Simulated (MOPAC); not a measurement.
**SiH3SeBr (SMILES [SeH][SiH2]Br) at PM6**

What is the vertical ionisation energy of SiH3SeBr at PM6? 

Program for the calculation: MOPAC 23.2.5.

**1. The structure to begin with**

The species is SiH3SeBr (6 atoms), meant as a singlet with charge 0. As SMILES, `[SeH][SiH2]Br`. Geometry: optimised at PM6. This is one conformer, not always the lowest.

Bond lengths: Se1–Si2 2.255 Å, Si2–Br3 2.238 Å, Se1–H4 1.476 Å, Si2–H5 1.486 Å, Si2–H6 1.484 Å. Angles: Se1–Si2–Br3 117.5°, Se1–Si2–H5 110.2°, Se1–Si2–H6 109.5°, Br3–Si2–H5 104.2°, Br3–Si2–H6 105.7°, Si2–Se1–H4 88.1°, H5–Si2–H6 109.5°.

**2. The harmonic vibrations at PM6**

Contents of run.mop:

```
PM6 THERMO(298,398,100) FORCE AUX(PRECISION=6) T=10M THREADS=1
BrH3SeSi

Se    -1.295581 1    -1.325212 1    -0.167244 1
Si     0.378967 1     0.112465 1     0.297603 1
Br    -0.138245 1     2.283544 1     0.459625 1
H     -1.109340 1    -1.002425 1    -1.595471 1
H      1.408421 1     0.063082 1    -0.773161 1
H      0.998136 1    -0.250353 1     1.597020 1
```

On the command line:

```console
$ mopac run.mop
```

run.out:

```text
MOPAC v23.2.5
PM6 CALCULATION RESULTS

 *  PM6        - The PM6 Hamiltonian to be used
 *  FORCE      - FORCE CALCULATION SPECIFIED
 *  THREADS=1  - MULTI-THREADING NOT USED
 *  AUX        - OUTPUT AUXILIARY INFORMATION
 *  THERMO     - THERMODYNAMIC QUANTITIES TO BE CALCULATED
PM6 THERMO(298,398,100) FORCE AUX(PRECISION=6) T=10M THREADS=1
 BrH3SeSi

   ATOM   CHEMICAL          X               Y               Z
  NUMBER   SYMBOL      (ANGSTROMS)     (ANGSTROMS)     (ANGSTROMS)

     1      Se         -1.29558100  *  -1.32521200  *  -0.16724400  *
     2      Si          0.37896700  *   0.11246500  *   0.29760300  *
     3      Br         -0.13824500  *   2.28354400  *   0.45962500  *
     4       H         -1.10934000  *  -1.00242500  *  -1.59547100  *
     5       H          1.40842100  *   0.06308200  *  -0.77316100  *
     6       H          0.99813600  *  -0.25035300  *   1.59702000  *

          CARTESIAN COORDINATES

    NO.       ATOM           X           Y           Z

     1        Se         -1.2956     -1.3252     -0.1672
     2        Si          0.3790      0.1125      0.2976
     3        Br         -0.1382      2.2835      0.4596
     4         H         -1.1093     -1.0024     -1.5955
     5         H          1.4084      0.0631     -0.7732
     6         H          0.9981     -0.2504      1.5970

           Empirical Formula: H3 Se Si Br  =     6 atoms

      MOLECULAR POINT GROUP   :   C1

      RHF CALCULATION, NO. OF DOUBLY OCCUPIED LEVELS = 10

          HEAT OF FORMATION =     -29.602997 KCALS/MOLE

          CARTESIAN COORDINATE DERIVATIVES

   NUMBER  ATOM         X            Y            Z

     1      Se     -0.004724     0.001775     0.005818
     2      Si      0.016135     0.001543     0.003460
     3      Br     -0.000612     0.000249    -0.000423
     4       H     -0.001057    -0.004018    -0.007145
     5       H     -0.004714     0.003055    -0.005371
     6       H     -0.005027    -0.002604     0.003661

 DIPOLE           X         Y         Z       TOTAL
 POINT-CHG.    -1.419    -2.464    -0.730     2.935
 HYBRID         0.130     1.174    -0.332     1.227
 SUM           -1.289    -1.290    -1.062     2.110

          GRADIENT NORM =   0.02256

          MOLECULAR WEIGHT =  189.97

          ROTATIONAL CONSTANTS IN CM(-1)

          A =    0.37964623   B =    0.02836042   C =    0.02681750

           PRINCIPAL MOMENTS OF INERTIA IN UNITS OF 10**(-40)*GRAM-CM**2

          A =       73.7338   B =      987.0359   C =     1043.8240

          ORIENTATION OF MOLECULE IN FORCE CALCULATION

    NO.       ATOM         X         Y         Z

     1         Se      -1.7463   -0.8283    0.0079
     2         Si       0.5092   -0.8283    0.0079
     3         Br       1.5425    1.1565    0.0079
     4          H      -1.6966   -0.6662   -1.4584
     5          H       1.0214   -1.5046   -1.2124
     6          H       1.0054   -1.5388    1.2131

    FIRST DERIVATIVES WILL BE USED IN THE CALCULATION OF SECOND DERIVATIVES

          ESTIMATED TIME TO COMPLETE CALCULATION =        0.28 SECONDS

    FOR POINT-GROUP C1   THERE ARE   1 UNIQUE SYMMETRY FUNCTIONS.

 STEP:   1 TIME =     0.02 SECS, INTEGRAL =      0.02 TIME LEFT:    599.98
 STEP:   2 TIME =     0.01 SECS, INTEGRAL =      0.02 TIME LEFT:    599.97
 STEP:   3 TIME =     0.01 SECS, INTEGRAL =      0.03 TIME LEFT:    599.96
 STEP:   4 TIME =     0.00 SECS, INTEGRAL =      0.03 TIME LEFT:    599.96
 STEP:   5 TIME =     0.01 SECS, INTEGRAL =      0.04 TIME LEFT:    599.95
 STEP:   6 TIME =     0.01 SECS, INTEGRAL =      0.05 TIME LEFT:    599.95
 STEP:   7 TIME =     0.01 SECS, INTEGRAL =      0.05 TIME LEFT:    599.94
 STEP:   8 TIME =     0.01 SECS, INTEGRAL =      0.06 TIME LEFT:    599.93
 STEP:   9 TIME =     0.01 SECS, INTEGRAL =      0.07 TIME LEFT:    599.92
 STEP:  10 TIME =     0.00 SECS, INTEGRAL =      0.07 TIME LEFT:    599.92
 STEP:  11 TIME =     0.01 SECS, INTEGRAL =      0.08 TIME LEFT:    599.91
 STEP:  12 TIME =     0.01 SECS, INTEGRAL =      0.09 TIME LEFT:    599.91
 STEP:  13 TIME =     0.01 SECS, INTEGRAL =      0.09 TIME LEFT:    599.90
 STEP:  14 TIME =     0.01 SECS, INTEGRAL =      0.10 TIME LEFT:    599.89
 STEP:  15 TIME =     0.01 SECS, INTEGRAL =      0.11 TIME LEFT:    599.88
 STEP:  16 TIME =     0.01 SECS, INTEGRAL =      0.12 TIME LEFT:    599.88
 STEP:  17 TIME =     0.01 SECS, INTEGRAL =      0.12 TIME LEFT:    599.87
 STEP:  18 TIME =     0.01 SECS, INTEGRAL =      0.13 TIME LEFT:    599.86

(To convert to Hartree/Bohr^2, multiply by (10^(-21) x N x a0^2)/(4.184 x 627.51) =  0.0642)

           FORCE MATRIX IN MILLIDYNES/ANGSTROM

                 Se  1      Si  2      Br  3       H  4       H  5       H  6
 ------------------------------------------------------------------------------
    Se    1   4.371258
    Si    2   1.562030   5.643429
    Br    3   0.222010   1.169239   1.573980
     H    4   3.523742   0.264576   0.016809   3.536107
     H    5   0.217088   2.462309   0.200223   0.024314   2.570717
     H    6   0.171854   2.474309   0.186681   0.055756   0.179628   2.565089

          HEAT OF FORMATION =     -29.602997 KCALS/MOLE

          ZERO POINT ENERGY      15.904 KCAL/MOL

           NORMAL COORDINATE ANALYSIS (Total motion = 1 Angstrom)

   Root No.       1         2         3         4         5         6         7         8

                 1 A       2 A       3 A       4 A       5 A       6 A       7 A       8 A

                 111.5     162.5     300.2     392.5     454.2     625.5     720.6     819.8

           1   -0.0847   -0.0072    0.0721   -0.0673   -0.0054   -0.0075   -0.0056   -0.0010
           2   -0.0786   -0.0164   -0.0073    0.0009   -0.0000   -0.0007   -0.0000    0.0023
           3    0.0005   -0.0039    0.0005   -0.0010   -0.0044    0.0033    0.0058   -0.0002
           4   -0.0709   -0.0072   -0.0964    0.2448    0.0058    0.0013    0.0030   -0.0205
           5    0.1166    0.0008    0.2394    0.1088    0.0047    0.0012    0.0024   -0.0167
           6   -0.0086    0.0277   -0.0002   -0.0013    0.0398   -0.0243   -0.0128    0.0013
           7    0.1123    0.0096   -0.0359   -0.0212   -0.0002    0.0003    0.0001    0.0005
           8    0.0375    0.0054   -0.0831   -0.0415   -0.0014   -0.0006   -0.0001   -0.0036
           9    0.0030   -0.0078   -0.0006    0.0004   -0.0049    0.0037   -0.0018   -0.0003
          10   -0.1311    0.0189    0.0871   -0.2187    0.2186    0.4090    0.3237   -0.0717
          11   -0.3098    0.8259    0.0750    0.0551   -0.0266    0.0304   -0.0335   -0.0041
          12   -0.0251    0.0888    0.0049    0.0124   -0.0027    0.0154    0.0101   -0.0049
          13   -0.0836    0.0304   -0.0947    0.2112   -0.1814   -0.0809    0.3005    0.3716
          14    0.1140    0.0285    0.2029    0.0304    0.2341   -0.2079    0.1359    0.3149
          15   -0.0143    0.0287    0.0155    0.0323   -0.1727    0.0630    0.0375   -0.0255
          16   -0.0749   -0.0443   -0.1153    0.1339    0.2399    0.1964   -0.2751    0.3088
          17    0.1297   -0.0134    0.2096    0.1069   -0.2239    0.2507   -0.1618    0.2636
          18    0.0029    0.0350   -0.0054    0.0424   -0.2001    0.0438    0.0019    0.0360

   Root No.       9        10        11        12

                 9 A      10 A      11 A      12 A

                 887.2    2087.0    2111.0    2452.8

           1    0.0002    0.0002   -0.0000    0.0007
           2    0.0001   -0.0000    0.0000    0.0014
           3    0.0004   -0.0001   -0.0001   -0.0124
           4    0.0168    0.0113   -0.0000   -0.0014
           5   -0.0183   -0.0163    0.0006    0.0000
           6   -0.0008   -0.0004   -0.0276   -0.0002
           7   -0.0007    0.0000   -0.0000    0.0000
           8   -0.0004   -0.0001   -0.0000    0.0000
           9   -0.0001   -0.0000   -0.0001   -0.0000
          10    0.0632   -0.0041    0.0017   -0.0213
          11   -0.0065   -0.0005   -0.0011   -0.1061
          12    0.0036    0.0019   -0.0010    0.9734
          13   -0.2470   -0.1664   -0.1652    0.0019
          14    0.2777    0.2292    0.2244   -0.0005
          15   -0.2759    0.4046    0.3894   -0.0002
          16   -0.2438   -0.1585    0.1660    0.0046
          17    0.2594    0.2335   -0.2408   -0.0013
          18    0.2709   -0.3901    0.3946    0.0004

           MASS-WEIGHTED COORDINATE ANALYSIS (NORMAL COORDINATES)

   Root No.       1         2         3         4         5         6         7         8

                 1 A       2 A       3 A       4 A       5 A       6 A       7 A       8 A

                 111.5     162.5     300.2     392.5     454.2     625.5     720.6     819.8

           1   -0.4454   -0.0733    0.3663   -0.3653   -0.0797   -0.1121   -0.0870   -0.0141
           2   -0.4130   -0.1667   -0.0369    0.0046   -0.0007   -0.0111   -0.0003    0.0306
           3    0.0026   -0.0395    0.0027   -0.0056   -0.0642    0.0499    0.0893   -0.0027
           4   -0.2223   -0.0438   -0.2920    0.7930    0.0510    0.0115    0.0279   -0.1647
           5    0.3656    0.0046    0.7250    0.3525    0.0411    0.0107    0.0222   -0.1343
           6   -0.0269    0.1679   -0.0007   -0.0043    0.3478   -0.2170   -0.1183    0.0104
           7    0.5938    0.0981   -0.1831   -0.1157   -0.0025    0.0048    0.0015    0.0074
           8    0.1982    0.0547   -0.4245   -0.2269   -0.0206   -0.0092   -0.0012   -0.0492
           9    0.0157   -0.0800   -0.0032    0.0021   -0.0726    0.0558   -0.0283   -0.0044
          10   -0.0778    0.0217    0.0499   -0.1342    0.3616    0.6929    0.5649   -0.1092
          11   -0.1839    0.9474    0.0430    0.0338   -0.0440    0.0516   -0.0584   -0.0063
          12   -0.0149    0.1018    0.0028    0.0076   -0.0045    0.0262    0.0176   -0.0074
          13   -0.0496    0.0349   -0.0543    0.1296   -0.3000   -0.1370    0.5244    0.5665
          14    0.0677    0.0327    0.1164    0.0186    0.3872   -0.3522    0.2371    0.4801
          15   -0.0085    0.0329    0.0089    0.0198   -0.2856    0.1068    0.0654   -0.0389
          16   -0.0445   -0.0508   -0.0662    0.0821    0.3969    0.3327   -0.4799    0.4708
          17    0.0770   -0.0153    0.1203    0.0656   -0.3705    0.4246   -0.2824    0.4018
          18    0.0017    0.0401   -0.0031    0.0260   -0.3310    0.0742    0.0034    0.0549

   Root No.       9        10        11        12

                 9 A      10 A      11 A      12 A

                 887.2    2087.0    2111.0    2452.8

           1    0.0032    0.0019   -0.0001    0.0060
           2    0.0016   -0.0002    0.0002    0.0123
           3    0.0049   -0.0007   -0.0008   -0.1109
           4    0.1343    0.0853   -0.0003   -0.0073
           5   -0.1465   -0.1231    0.0047    0.0001
           6   -0.0061   -0.0032   -0.2076   -0.0008
           7   -0.0100    0.0005   -0.0001    0.0000
           8   -0.0050   -0.0012   -0.0002    0.0001
           9   -0.0010   -0.0001   -0.0015   -0.0002
          10    0.0958   -0.0059    0.0024   -0.0216
          11   -0.0098   -0.0008   -0.0016   -0.1077
          12    0.0055    0.0028   -0.0014    0.9876
          13   -0.3743   -0.2385   -0.2355    0.0019
          14    0.4207    0.3285    0.3200   -0.0005
          15   -0.4180    0.5800    0.5553   -0.0002
          16   -0.3693   -0.2272    0.2367    0.0046
          17    0.3929    0.3347   -0.3434   -0.0013
          18    0.4104   -0.5591    0.5627    0.0004

          DESCRIPTION OF VIBRATIONS

 VIBRATION          1    1A          ATOM PAIR     ENERGY CONTRIBUTION    RADIAL
 FREQUENCY           111.52         Se1 -- Si2         +29.4% (171.2%)      7.6%
 TRANSITION DIPOLE   0.2925         Si2 -- Br3         +27.9% (166.9%)      7.5%
 TRAVEL (Ang.)       0.1588         Si2 -- H 5         +19.0% (137.8%)     27.2%
 REDUCED MASS       23.9857         Si2 -- H 6         +16.5% (128.4%)     42.1%
 EFFECTIVE MASS    131.7757
 FORCE CONSTANT      0.1757

 VIBRATION          2    2A          ATOM PAIR     ENERGY CONTRIBUTION    RADIAL
 FREQUENCY           162.51         Se1 -- H 4         +51.0% (101.8%)      0.0%
 TRANSITION DIPOLE   0.3277         Si2 -- Br3         +14.7% ( 54.6%)     14.4%
 TRAVEL (Ang.)       0.6503         Se1 -- Si2         +13.4% ( 52.3%)      1.2%
 REDUCED MASS        0.9812         Si2 -- H 6         +11.0% ( 47.3%)     55.6%
 EFFECTIVE MASS      9.1493
 FORCE CONSTANT      0.0153

 VIBRATION          3    3A          ATOM PAIR     ENERGY CONTRIBUTION    RADIAL
 FREQUENCY           300.25         Si2 -- Br3         +33.1% (123.6%)     70.5%
 TRANSITION DIPOLE   1.9619         Se1 -- Si2         +30.8% (119.2%)     42.7%
 TRAVEL (Ang.)       0.1200         Si2 -- H 5         +17.7% ( 90.5%)     28.8%
 REDUCED MASS       15.5844         Si2 -- H 6         +17.1% ( 88.9%)     31.6%
 EFFECTIVE MASS     56.0687
 FORCE CONSTANT      0.8277

 VIBRATION          4    4A          ATOM PAIR     ENERGY CONTRIBUTION    RADIAL
 FREQUENCY           392.51         Se1 -- Si2         +30.2% ( 99.3%)     91.7%
 TRANSITION DIPOLE   3.6969         Si2 -- Br3         +26.0% ( 92.2%)     75.0%
 TRAVEL (Ang.)       0.0986         Si2 -- H 6         +21.1% ( 83.0%)      1.0%
 REDUCED MASS       17.6760         Si2 -- H 5         +20.9% ( 82.5%)      1.7%
 EFFECTIVE MASS     37.3661
 FORCE CONSTANT      1.6045

 VIBRATION          5    5A          ATOM PAIR     ENERGY CONTRIBUTION    RADIAL
 FREQUENCY           454.16         Si2 -- H 6         +42.2% (105.2%)      7.6%
 TRANSITION DIPOLE   0.4708         Si2 -- H 5         +36.5% ( 97.8%)      9.1%
 TRAVEL (Ang.)       0.4484         Se1 -- H 4         +10.0% ( 51.1%)      1.2%
 REDUCED MASS        0.7384         Se1 -- Si2          +5.7% ( 38.7%)      9.0%
 EFFECTIVE MASS      5.3391
 FORCE CONSTANT      0.0897

 VIBRATION          6    6A          ATOM PAIR     ENERGY CONTRIBUTION    RADIAL
 FREQUENCY           625.55         Se1 -- H 4         +41.6% ( 72.0%)      0.5%
 TRANSITION DIPOLE   0.2438         Si2 -- H 6         +33.6% ( 64.7%)      5.9%
 TRAVEL (Ang.)       0.5006         Si2 -- H 5         +19.7% ( 49.6%)      8.9%
 REDUCED MASS        0.4302         Se1 -- Si2          +2.7% ( 18.4%)     17.6%
 EFFECTIVE MASS      2.4855
 FORCE CONSTANT      0.0992

 VIBRATION          7    7A          ATOM PAIR     ENERGY CONTRIBUTION    RADIAL
 FREQUENCY           720.62         Si2 -- H 5         +38.1% ( 61.2%)      1.8%
 TRANSITION DIPOLE   0.1925         Si2 -- H 6         +33.2% ( 57.2%)      1.5%
 TRAVEL (Ang.)       0.5238         Se1 -- H 4         +26.9% ( 51.4%)      1.7%
 REDUCED MASS        0.3411         Se1 -- Si2          +1.1% ( 10.3%)     23.3%
 EFFECTIVE MASS      1.7070
 FORCE CONSTANT      0.1044

 VIBRATION          8    8A          ATOM PAIR     ENERGY CONTRIBUTION    RADIAL
 FREQUENCY           819.83         Si2 -- H 5         +58.5% ( 72.3%)      0.0%
 TRANSITION DIPOLE   1.4969         Si2 -- H 6         +38.6% ( 58.7%)      0.0%
 TRAVEL (Ang.)       0.3990         Se1 -- Si2          +1.1% (  9.8%)     45.3%
 REDUCED MASS        0.5167         Si2 -- Br3          +1.0% (  9.5%)     64.7%
 EFFECTIVE MASS      1.6058
 FORCE CONSTANT      0.2046

 VIBRATION          9    9A          ATOM PAIR     ENERGY CONTRIBUTION    RADIAL
 FREQUENCY           887.19         Si2 -- H 5         +51.1% ( 58.7%)      1.2%
 TRANSITION DIPOLE   0.9418         Si2 -- H 6         +45.4% ( 55.4%)      1.1%
 TRAVEL (Ang.)       0.3898         Se1 -- Si2          +1.4% (  9.7%)     43.8%
 REDUCED MASS        0.5003         Si2 -- Br3          +1.4% (  9.7%)      8.5%
 EFFECTIVE MASS      1.5242
 FORCE CONSTANT      0.2320

 VIBRATION         10   10A          ATOM PAIR     ENERGY CONTRIBUTION    RADIAL
 FREQUENCY          2087.05         Si2 -- H 5         +51.2% ( 71.7%)     97.6%
 TRANSITION DIPOLE   0.1513         Si2 -- H 6         +48.6% ( 69.9%)     97.4%
 TRAVEL (Ang.)       0.2552
 REDUCED MASS        0.4960
 EFFECTIVE MASS      1.2192
 FORCE CONSTANT      1.2729

 VIBRATION         11   11A          ATOM PAIR     ENERGY CONTRIBUTION    RADIAL
 FREQUENCY          2111.02         Si2 -- H 6         +51.0% ( 71.7%)     98.5%
 TRANSITION DIPOLE   0.0242         Si2 -- H 5         +48.5% ( 69.9%)     98.3%
 TRAVEL (Ang.)       0.2493         Se1 -- Si2          +0.2% (  4.9%)      0.0%
 REDUCED MASS        0.5139         Si2 -- Br3          +0.2% (  4.9%)      0.0%
 EFFECTIVE MASS      1.4233
 FORCE CONSTANT      1.3494

 VIBRATION         12   12A          ATOM PAIR     ENERGY CONTRIBUTION    RADIAL
 FREQUENCY          2452.84         Se1 -- H 4        +100.0% (100.0%)    100.0%
 TRANSITION DIPOLE   1.0035
 TRAVEL (Ang.)       0.1662
 REDUCED MASS        0.9950
 EFFECTIVE MASS      1.2168
 FORCE CONSTANT      3.5272

      SYMMETRY NUMBER FOR POINT-GROUP C1  =  1

          SYSTEM IS A GROUND STATE

 BrH3SeSi

          MOLECULE IS NOT LINEAR

          THERE ARE 12 GENUINE VIBRATIONS IN THIS SYSTEM
          THIS THERMODYNAMICS CALCULATION IS LIMITED TO
          MOLECULES WHICH HAVE NO INTERNAL ROTATIONS

                    CALCULATED THERMODYNAMIC PROPERTIES
                                          *
   TEMP. (K)   PARTITION FUNCTION   H.O.F.    ENTHALPY  HEAT CAPACITY ENTROPY
                                   KCAL/MOL   CAL/MOLE    CAL/K/MOL  CAL/K/MOL

 298.00  VIB.     0.8576D+01                  1700.7389    11.2585     9.9775
         ROT.     0.3109D+06                   888.2803     2.9808    28.1136
         INT.     0.2666D+07                  2589.0192    14.2393    38.0911
         TRA.     0.2531D+28                  1480.4672     4.9680    41.6286
         TOT.                      -29.603    4069.4864    19.2073    79.7197

 298.00  VIB.     0.8576D+01                  1700.7389    11.2585     9.9775
         ROT.     0.3109D+06                   888.2803     2.9808    28.1136
         INT.     0.2666D+07                  2589.0192    14.2393    38.0911
         TRA.     0.2531D+28                  1480.4672     4.9680    41.6286
         TOT.                      -29.603    4069.4864    19.2073    79.7197

 398.00  VIB.     0.2223D+02                  2945.4055    13.4948    13.5635
         ROT.     0.4799D+06                  1186.3609     2.9808    28.9761
         INT.     0.1067D+08                  4131.7665    16.4756    42.5396
         TRA.     0.3907D+28                  1977.2682     4.9680    43.0661
         TOT.                      -27.563    6109.0347    21.4436    85.6057

   *: NOTE: HEATS OF FORMATION ARE RELATIVE TO THE
            ELEMENTS IN THEIR STANDARD STATE AT 298K
              (=  Standard Enthalpy of Formation).

            Hvib:  Zero-point energy is not included.
                   frequencies of less than zero cm-1 are not included.
            Hrot = (3/2)RT
            Htra = (3/2)RT + pV = (5/2)RT

            Heat capacity is Cp, not Cv

           FORCE CONSTANT IN CARTESIAN COORDINATES (Millidynes/A)

    ATOM   CHEMICAL       X               Y               Z
   NUMBER   SYMBOL  FORCE CONSTANT  FORCE CONSTANT  FORCE CONSTANT

      1      Se        2.130110        0.212711        3.725284
      2      Si        2.823947        2.713503        4.027319
      3      Br        0.464119        1.248879        0.136251
      4       H        0.238624        0.057951        3.485236
      5       H        0.589482        0.790330        1.782225
      6       H        0.551103        0.823047        1.741645

 *                    *
 * JOB ENDED NORMALLY *
 *                    *

 TOTAL JOB TIME:             0.15 SECONDS

 == MOPAC DONE ==
```

Wall time 0.18 s (1 thread of Arm Neoverse N1, shared host).

(Part 1 of 2 ends here.)
